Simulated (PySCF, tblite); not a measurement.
# C₄H₅FSe: tautomers, NMR shifts, electronic excitations, part 3 of 3

tblite 0.8.0 and PySCF 2.14.0. Atoms count from 0. The steps go on from the part before.

### 20 NMR shifts (C₄H₅FSe, F[C@H]1C/C1=C/[SeH]): GIAO PBE0/pcSseg-1

Job settings and geometry (Å):

```
{"job": {"kind": "nmr", "xc": "PBE0", "basis": "pcSseg-1", "pop": false}, "charge": 0, "multiplicity": 1}
F     -0.423490    -1.911424     0.811180
C     -0.680780    -0.946302    -0.111510
C     -1.454366     0.281273     0.316425
C     -0.019738     0.344108    -0.005736
C      1.096062     1.056147    -0.063134
Se     2.819945     0.403782    -0.482415
H     -0.883918    -1.379421    -1.099414
H     -1.728666     0.333316     1.377302
H     -2.202379     0.696565    -0.370188
H      1.092202     2.129960     0.149849
H      2.401276    -1.002279    -0.577419
```

Method: GIAO PBE0/pcSseg-1 NMR shielding, non-relativistic, gas phase.

What it wrote:

```text
coarse grid: 45712 points
cycle   1  E = -2655.8481611838  dE = -9.445e-02  |g| = 7.997e-01  |ddm| = 3.255e+00
cycle   2  E = -2655.8314488168  dE =  1.671e-02  |g| = 7.176e-01  |ddm| = 8.548e-01
cycle   3  E = -2655.8935150834  dE = -6.207e-02  |g| = 1.739e-01  |ddm| = 6.195e-01
cycle   4  E = -2655.8983259791  dE = -4.811e-03  |g| = 2.975e-02  |ddm| = 1.471e-01
cycle   5  E = -2655.8984298678  dE = -1.039e-04  |g| = 8.540e-03  |ddm| = 2.620e-02
cycle   6  E = -2655.8984462573  dE = -1.639e-05  |g| = 2.810e-03  |ddm| = 1.014e-02
cycle   7  E = -2655.8984478335  dE = -1.576e-06  |g| = 1.082e-03  |ddm| = 3.115e-03
final grid: 96376 points
cycle   8  E = -2655.8984775359  dE =  5.602e-07  |g| = 1.899e-03  |ddm| = 3.886e-03
cycle   9  E = -2655.8984754403  dE =  2.096e-06  |g| = 3.460e-03  |ddm| = 4.971e-03
cycle  10  E = -2655.8984784396  dE = -2.999e-06  |g| = 2.476e-04  |ddm| = 3.104e-03
cycle  11  E = -2655.8984784542  dE = -1.454e-08  |g| = 1.481e-05  |ddm| = 2.497e-04
cycle  12  E = -2655.8984784542  dE = -4.366e-11  |g| = 5.868e-06  |ddm| = 2.532e-05
converged SCF energy = -2655.8984784542

GIAO shielding tensors (ppm)
atom      isotropic    diamagn.    paramagn.     s11        s22        s33       span
  0 F      402.363     471.864     -69.501    346.290    399.587    461.213    114.922
  1 C      116.451     243.407    -126.956     61.457     91.142    196.754    135.298
  2 C      166.366     252.691     -86.325    144.865    151.817    202.416     57.551
  3 C       56.648     260.248    -203.601    -24.007     17.608    176.342    200.350
  4 C       56.187     253.286    -197.099    -34.629     55.955    147.235    181.864
  5 Se    1630.006    2997.796   -1367.791   1132.881   1546.574   2210.561   1077.680
  6 H       26.511      28.820      -2.309     22.896     25.266     31.370      8.474
  7 H       29.536      29.082       0.454     24.843     26.915     36.849     12.005
  8 H       29.669      29.091       0.578     24.942     25.925     38.139     13.197
  9 H       24.893      29.780      -4.887     20.896     25.122     28.662      7.767
 10 H       27.468      29.032      -1.565     18.877     25.817     37.709     18.832
```

Wall time 35 s (1 thread of Intel Xeon at 2.50GHz, shared host); peak memory 0.83 GiB.

The references, computed at this level on geometries of the same kind, shield at (ppm): $^{1}$H TMS 31.27, $^{13}$C TMS 184.4, $^{19}$F CFCl3 177.2, $^{77}$Se Me2Se 1770. Their shielding less the atom's gives the shift. The references are single molecules in the gas phase, so shifts against H2O, NH3, PH3, H3PO4 or CFCl3 are not on the usual liquid scales and can be off by tens of ppm.

```
atoms                                                 environment  σ (ppm)  δ (ppm)
   C4                                                   alkene CH     56.2    128.2
   C3                             fully substituted alkene carbon     56.6    127.8
   C1                three-membered-ring carbon bearing a halogen    116.5     68.0
   C2                                  three-membered-ring carbon    166.4     18.0
   H9                                    hydrogen on an alkene CH    24.89     6.37
   H6  hydrogen on a three-membered-ring carbon bearing a halogen    26.51     4.76
  H10                          hydrogen on a selenium bonded to C    27.47     3.80
   H7                    hydrogen on a three-membered-ring carbon    29.54     1.73
   H8                    hydrogen on a three-membered-ring carbon    29.67     1.60
   F0                                   fluorine on an sp3 carbon    402.4   -225.1
  Se5                                     selenium bonded to C, H     1630      140
```

Ring of atoms C1, C2, C3: NICS(0) -26.9, NICS(1) -7.4, NICS(1)zz -15.6 ppm (means of both faces; NICS(1) differs between them: -9.0 and -5.8).

The two faces differ (NICS(1)zz -19.6 and -11.6 ppm).

In rings of three or four atoms NICS is ruled by the nearby σ bonds, so it says little on aromaticity.

### 21 Electronic excitations: TDDFT PBE0/def2-SVPD

Job settings and geometry (Å):

```
{"job": {"kind": "uv", "xc": "PBE0", "basis": "def2-SVPD", "nstates": 6, "ntriplets": 0}, "charge": 0, "multiplicity": 1}
F     -2.043693    -1.046063     0.310830
C     -0.916513    -0.357457     0.570553
C     -0.718423     0.941088    -0.071208
C      0.102697    -0.253028    -0.560090
C      1.521938    -0.369746    -0.255822
Se     2.360166     0.344712     1.123003
H     -0.507118    -0.544885     1.570108
H     -0.153819     1.700505     0.478687
H     -1.497897     1.288522    -0.753207
H     -0.235504    -0.707955    -1.495580
H      2.099816    -0.981983    -0.961919
```

Level: TDDFT PBE0/def2-SVPD, vertical, gas phase, core orbitals frozen in the response.

What it wrote:

```text
coarse grid: 45712 points
cycle   1  E = -2655.6968994348  dE = -5.206e-02  |g| = 4.370e-01  |ddm| = 5.268e+00
cycle   2  E = -2655.6404122401  dE =  5.649e-02  |g| = 6.640e-01  |ddm| = 1.570e+00
cycle   3  E = -2655.7337442392  dE = -9.333e-02  |g| = 1.567e-01  |ddm| = 1.065e+00
cycle   4  E = -2655.7391988944  dE = -5.455e-03  |g| = 5.580e-02  |ddm| = 3.277e-01
cycle   5  E = -2655.7400493960  dE = -8.505e-04  |g| = 1.240e-02  |ddm| = 1.131e-01
cycle   6  E = -2655.7400875574  dE = -3.816e-05  |g| = 4.422e-03  |ddm| = 2.476e-02
cycle   7  E = -2655.7400917846  dE = -4.227e-06  |g| = 7.450e-04  |ddm| = 8.552e-03
final grid: 96376 points
cycle   8  E = -2655.7400369054  dE =  1.931e-07  |g| = 1.229e-03  |ddm| = 9.512e-03
cycle   9  E = -2655.7400353829  dE =  1.523e-06  |g| = 2.603e-03  |ddm| = 6.637e-03
cycle  10  E = -2655.7400373369  dE = -1.954e-06  |g| = 2.762e-04  |ddm| = 4.512e-03
cycle  11  E = -2655.7400373564  dE = -1.948e-08  |g| = 3.445e-05  |ddm| = 5.128e-04
cycle  12  E = -2655.7400373568  dE = -3.283e-10  |g| = 8.447e-06  |ddm| = 7.237e-05
converged SCF energy = -2655.7400373568

Static polarisability (au): isotropic 77.726, principal 60.428 69.065 103.684

Singlet excitations
state   eV       nm        f      main configurations
  1   2.1916    565.7   0.00001   H->L 1.00
  2   4.6381    267.3   0.24303   H-1->L 0.94
  3   5.3553    231.5   0.00685   H-2->L 0.94
  4   5.8049    213.6   0.02012   H->L+1 0.89
  5   6.0023    206.6   0.11360   H->L+2 0.90
  6   6.1010    203.2   0.00595   H-4->L 0.78, H-3->L 0.16
```

Wall time 44 s (1 thread of Intel Xeon at 2.50GHz, shared host); peak memory 0.82 GiB.

Frontier orbitals and where they lie:

```
orbital     eV                        atoms
 HOMO−3  -9.83    C3 24 %, C4 20 %, F0 12 %
 HOMO−2  -9.18    C2 28 %, C1 22 %, F0 19 %
 HOMO−1  -7.63   Se5 46 %, C4 20 %, C3 12 %
   HOMO  -6.38            Se5 76 %, C4 14 %
   LUMO  -2.56    C4 40 %, Se5 39 %, C3 6 %
 LUMO+1   0.53  Se5 46 %, H10 12 %, H9 11 %
 LUMO+2   0.78     Se5 50 %, C2 9 %, C4 8 %
```

With each of the 6 states as a Gaussian band of 0.4 eV half-width at 1/e, the curve within the window shown has maxima at 268 nm (ε 9,800), 208 nm (ε 5,500) L/(mol cm). Beyond the last state computed it falls off for lack of states. The curve at chosen wavelengths:

| nm | ε (L/mol/cm) |
| --- | --- |
| 194 | 1929 |
| 217 | 3815 |
| 241 | 2220 |
| 264 | 9614 |
| 288 | 5013 |
| 311 | 716 |
| 334 | 48 |
| 358 | 2 |
| 381 | 0 |
| 405 | 0 |
| 428 | 0 |
| 451 | 0 |
| 475 | 0 |
| 498 | 0 |
| 522 | 0 |
| 545 | 0 |
| 568 | 0 |
| 592 | 0 |
| 615 | 0 |
| 639 | 0 |
| 662 | 0 |
| 685 | 0 |
| 709 | 0 |
| 732 | 0 |
| 756 | 0 |
| 779 | 0 |

Ground-state properties from the same run:

```
           property  computed
  dipole moment (D)      1.69
polarisability (Å³)     11.52
 HOMO–LUMO gap (eV)      3.82
      −ε(HOMO) (eV)      6.38
```

### 22 Electronic excitations (C4H5FSe, F[C@H]1C/C1=C/[SeH]): TDDFT PBE0/def2-SVPD

Job settings and geometry (Å):

```
{"job": {"kind": "uv", "xc": "PBE0", "basis": "def2-SVPD", "nstates": 6, "ntriplets": 0}, "charge": 0, "multiplicity": 1}
F     -0.423490    -1.911424     0.811180
C     -0.680780    -0.946302    -0.111510
C     -1.454366     0.281273     0.316425
C     -0.019738     0.344108    -0.005736
C      1.096062     1.056147    -0.063134
Se     2.819945     0.403782    -0.482415
H     -0.883918    -1.379421    -1.099414
H     -1.728666     0.333316     1.377302
H     -2.202379     0.696565    -0.370188
H      1.092202     2.129960     0.149849
H      2.401276    -1.002279    -0.577419
```

Level: TDDFT PBE0/def2-SVPD, vertical, gas phase, core orbitals frozen in the response.

What it wrote:

```text
coarse grid: 45712 points
cycle   1  E = -2655.6822158174  dE = -2.455e-02  |g| = 4.376e-01  |ddm| = 5.767e+00
cycle   2  E = -2655.6650494096  dE =  1.717e-02  |g| = 5.608e-01  |ddm| = 1.357e+00
cycle   3  E = -2655.7191335399  dE = -5.408e-02  |g| = 5.583e-02  |ddm| = 6.255e-01
cycle   4  E = -2655.7196547333  dE = -5.212e-04  |g| = 1.855e-02  |ddm| = 1.066e-01
cycle   5  E = -2655.7197275376  dE = -7.280e-05  |g| = 7.264e-03  |ddm| = 4.768e-02
cycle   6  E = -2655.7197408014  dE = -1.326e-05  |g| = 1.679e-03  |ddm| = 1.541e-02
cycle   7  E = -2655.7197415190  dE = -7.176e-07  |g| = 5.188e-04  |ddm| = 3.941e-03
final grid: 96376 points
cycle   8  E = -2655.7197455582  dE =  2.876e-08  |g| = 7.650e-04  |ddm| = 9.197e-03
cycle   9  E = -2655.7197452815  dE =  2.767e-07  |g| = 1.269e-03  |ddm| = 3.829e-03
cycle  10  E = -2655.7197457014  dE = -4.199e-07  |g| = 1.225e-04  |ddm| = 2.393e-03
cycle  11  E = -2655.7197457048  dE = -3.380e-09  |g| = 1.553e-05  |ddm| = 2.144e-04
cycle  12  E = -2655.7197457048  dE = -5.866e-11  |g| = 5.365e-06  |ddm| = 3.377e-05
converged SCF energy = -2655.7197457048

Static polarisability (au): isotropic 80.151, principal 58.382 69.314 112.759

Singlet excitations
state   eV       nm        f      main configurations
  1   4.7378    261.7   0.02847   H->L+1 0.72, H->L 0.26
  2   5.1013    243.0   0.24110   H->L 0.69, H->L+1 0.25
  3   5.5228    224.5   0.03208   H->L+2 0.96
  4   6.0939    203.5   0.00026   H-1->L 0.97
  5   6.2709    197.7   0.01216   H->L+3 0.84, H->L+4 0.11
  6   6.5068    190.5   0.00093   H->L+4 0.45, H-2->L 0.42
```

Wall time 45 s (1 thread of Intel Xeon at 2.50GHz, shared host); peak memory 0.82 GiB.

Frontier orbitals and where they lie:

```
orbital     eV                        atoms
 HOMO−3  -9.14   C4 31 %, Se5 23 %, C3 21 %
 HOMO−2  -8.84    C2 27 %, C1 16 %, F0 16 %
 HOMO−1  -8.48    C3 24 %, C1 19 %, F0 15 %
   HOMO  -6.47   Se5 54 %, C3 17 %, C4 15 %
   LUMO  -0.75   C4 28 %, C3 22 %, Se5 13 %
 LUMO+1  -0.13  Se5 61 %, H10 16 %, C4 10 %
 LUMO+2   0.29   Se5 66 %, H10 14 %, C4 9 %
```

With each of the 6 states as a Gaussian band of 0.4 eV half-width at 1/e, the curve within the window shown has maxima at 243 nm (ε 11,000) L/(mol cm). Beyond the last state computed it falls off for lack of states. The curve at chosen wavelengths:

nm, ε (L/mol/cm) and a bar:
```
      182        104 
      187        262 
      191        414 #
      196        548 #
      201        595 #
      205        653 ##
      210        936 ##
      215       1646 ####
      219       2627 #######
      224       4411 ############
      229       6642 ###################
      233       8424 ########################
      238      10101 ############################
      243      10695 ##############################
      248      10102 ############################
      252       8971 #########################
      257       7149 ####################
      262       5293 ###############
      266       3987 ###########
      271       2678 #######
      276       1729 #####
      280       1191 ###
      285        728 ##
      290        433 #
      294        281 #
      299        160
```

Further results of this job:

```
           property  computed
  dipole moment (D)      1.69
polarisability (Å³)     11.88
 HOMO–LUMO gap (eV)      5.72
      −ε(HOMO) (eV)      6.47
```

### 23 Spectra of the species

Job settings and geometry (Å):

```
{"job": {"kind": "ta", "tautomers": ["FC1CC1=C[SeH]"], "geom": {"xc": "PBE0", "basis": "def2-SVP", "d3": "d3bj", "grid": 1}, "hess": 1, "level": {"xc": "wB97X", "basis": "def2-TZVP", "d3": "d3bj", "solvents": ["diethylether", "N,N-dimethylformamide", "methanol"]}, "spectra": true}, "charge": 0, "multiplicity": 1}
F     -2.043693    -1.046063     0.310830
C     -0.916513    -0.357457     0.570553
C     -0.718423     0.941088    -0.071208
C      0.102697    -0.253028    -0.560090
C      1.521938    -0.369746    -0.255822
Se     2.360166     0.344712     1.123003
H     -0.507118    -0.544885     1.570108
H     -0.153819     1.700505     0.478687
H     -1.497897     1.288522    -0.753207
H     -0.235504    -0.707955    -1.495580
H      2.099816    -0.981983    -0.961919
```

What it wrote:

```text
nmr F[C@@H]1C[C@H]1C=[Se] +0: GIAO PBE0/pcSseg-1 NMR shielding, non-relativistic, gas phase
nmr F[C@H]1C/C1=C/[SeH] +0: GIAO PBE0/pcSseg-1 NMR shielding, non-relativistic, gas phase
uv F[C@@H]1C[C@H]1C=[Se] +0: TDDFT PBE0/def2-SVPD, vertical, gas phase, core orbitals frozen in the response
uv F[C@H]1C/C1=C/[SeH] +0: TDDFT PBE0/def2-SVPD, vertical, gas phase, core orbitals frozen in the response
```

This step only lists the spectra that were run on the species above.

### 24 Results

What follows sums up all 3 parts.

| quantity | value |
| --- | --- |
| strongest single infrared mode (GFN2-xTB) | 1288 cm⁻¹, 104 km/mol |
| zero-point energy (GFN2-xTB) | 48.7 kcal/mol |
| point group | C1 |
| rotational constants (main isotopes) | 6.99, 1.00, 0.99 GHz |
| ΔH above the first form, form 0 (wB97X-D3(BJ)/def2-TZVP) | 0.0 kJ/mol |
| ΔH above the first form, form 1 (wB97X-D3(BJ)/def2-TZVP) | 42.0 kJ/mol |
| $^{13}$C shifts against TMS (PBE0/pcSseg-1) | 283.1, 88.0, 48.1, 30.7 ppm |
| $^{1}$H shifts against TMS (PBE0/pcSseg-1) | 12.35, 4.41, 3.72, 2.36, 1.85 ppm |
| $^{19}$F shifts against CFCl3 (PBE0/pcSseg-1) | -194.1 ppm |
| $^{77}$Se shifts against Me2Se (PBE0/pcSseg-1) | 2146 ppm |
| lowest singlet (PBE0/def2-SVPD) | 2.19 eV (566 nm), f = 0.000 |
| brightest single state of those computed | state 2, 4.64 eV, f = 0.243 |

**Reading.** All 27 modes are real, so the xTB geometry is a minimum. The strongest single mode, at 1288 cm⁻¹, moves mainly H10 and C4. GFN2-xTB is a fitted tight-binding method: band positions and strengths are rough. Its intensities can rank the bands wrongly. The optimisation took 4 steps and gained 0.040 eV; among the close pairs (by a distance rule), C2–H7 changed most, from 1.080 to 1.094 Å (PBE0/def2-SVP). Steps that list no spin-orbit terms leave them out, which matters at and beside the heavy atoms. At wB97X-D3(BJ)/def2-TZVP the ΔH above the first form runs from 0.0 kJ/mol (form 0) to 42.0 kJ/mol (form 1). At PBE0/pcSseg-1: The widest tensor belongs to Se5: span 5531 ppm, with a paramagnetic part of -3376 ppm. The first singlet state (HOMO→LUMO 1.00) lies at 2.19 eV and is dark; of the 6 states computed, the strongest absorption comes from state 2 at 4.64 eV.
